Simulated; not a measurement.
# H6PbCBr3N: the cost of one run

Method: DFT PBE+D3(BJ), scalar-relativistic, plane waves, PAW.

## (1) Starting point

The structure is monoclinic, space group Pm (No. 6). Conventional cell: a = 5.945 Å, b = 5.885 Å, c = 6.048 Å, α = 90.00°, β = 91.08°, γ = 90.00°. H (site symmetry 1) has 1 N at 1.04 Å as nearest neighbours. Around H (site symmetry m) lie 1 N at 1.03 Å. H (site symmetry 1) is surrounded by 1 C at 1.09 Å. H (site symmetry m) is surrounded by 1 C at 1.09 Å. Pb (site symmetry m) has 6 Br at 2.92 to 3.08 Å as nearest neighbours. Around C (site symmetry m) lie 3 H at 1.09 Å. Br (site symmetry m) has 4 H at 2.44 to 3.07 Å and 2 Pb at 3.00 to 3.07 Å as nearest neighbours. Br (site symmetry m) is surrounded by 1 H at 2.58 Å and 2 Pb at 2.97 Å. Only part of the 10 independent sites is listed.

As a file:

```cif
data_structure
_symmetry_space_group_name_H-M 'P 1'
_symmetry_Int_Tables_number 1
_cell_length_a 5.9452
_cell_length_b 5.8852
_cell_length_c 6.0477
_cell_angle_alpha 90.000
_cell_angle_beta 88.924
_cell_angle_gamma 90.000
_cell_volume 211.56
loop_
_atom_site_label
_atom_site_type_symbol
_atom_site_fract_x
_atom_site_fract_y
_atom_site_fract_z
_atom_site_occupancy
H1 H 0.22532 0.85702 0.00909 1
H2 H 0.12797 0.00000 0.22749 1
H3 H 0.81624 0.84722 0.01236 1
H4 H 0.92564 0.00000 0.77734 1
H5 H 0.81624 0.15278 0.01236 1
H6 H 0.22532 0.14298 0.00909 1
Pb1 Pb 0.47921 0.50000 0.48913 1
C1 C 0.90591 0.00000 0.95747 1
Br1 Br 0.43298 0.50000 0.98432 1
Br2 Br 0.42332 0.00000 0.53459 1
Br3 Br 0.96683 0.50000 0.42556 1
N1 N 0.13348 0.00000 0.05634 1
```

It goes back to an entry of the Materials Project, which need not be the stable form.

This cell was relaxed beforehand with the same method: volume 17.63 Å³/atom, gap on the mesh 2.10 eV.

Reference energy of this cell: -20993.6044 eV (12 atoms, 4×4×4 mesh, zero smearing).

## (2) Next: one molecular ion turned at random

The turn is drawn at random, with no contact under 1.9 Å.

The cell holds 6 H, 1 Pb, 1 C, 3 Br, 1 N: a = 5.945 Å, b = 5.885 Å, c = 6.048 Å, α = 90.00°, β = 88.92°, γ = 90.00°.

## (3) A first look at the start

The input, input.yaml:

```yaml
crystal:
  lattice:
    - [5.9448878435, 0.0, 0.0596027581]
    - [0.0, 5.8852028434, 0.0]
    - [0.0529276539, 0.0, 6.0474213903]
  atoms:
    - { symbol: H, position: [-0.056314196, 0.9742730036, 0.7794337067] }
    - { symbol: H, position: [-0.189156137, 1.1274307467, 0.9720652523] }
    - { symbol: H, position: [0.2200231103, 1.162884064, 1.0074044216] }
    - { symbol: H, position: [0.2334859692, 0.8599333819, 1.0365951224] }
    - { symbol: H, position: [0.094091374, 1.0272902068, 1.2457140527] }
    - { symbol: H, position: [-0.1741672509, 0.8473776653, 1.0024554711] }
    - { symbol: Pb, position: [0.4792060637, 0.5, 0.4891283243] }
    - { symbol: C, position: [0.1318987415, 1.0116908079, 1.0686750042] }
    - { symbol: Br, position: [0.4329775896, 0.5, 0.9843235531] }
    - { symbol: Br, position: [0.4233174228, 0.0, 0.5345908839] }
    - { symbol: Br, position: [0.9668251942, 0.5, 0.425555652] }
    - { symbol: "N", position: [-0.0837538813, 0.9891201238, 0.9491985557] }
basis:
  ecutwfc: 420
kpoints:
  mp_grid: { grid: [4, 4, 4] }
hamiltonian:
  xc: pbe
  dispersion: d3bj
scf:
  occupations: { method: gaussian, width: 0.1 }
output:
  forces: true
  stress: true
  eigenvalues: true
```

On the command line:

```sh
$ dft run input.yaml --threads 2 --pin off --max-ram 5120MiB --backend cpu --events-out ev --progress --plain --runs-dir out
```

**Question.** How long does this run take on 2 threads of Arm Neoverse V2, shared host, and how much memory does it need?

About 9.4 s, with a peak of 0.53 GiB.
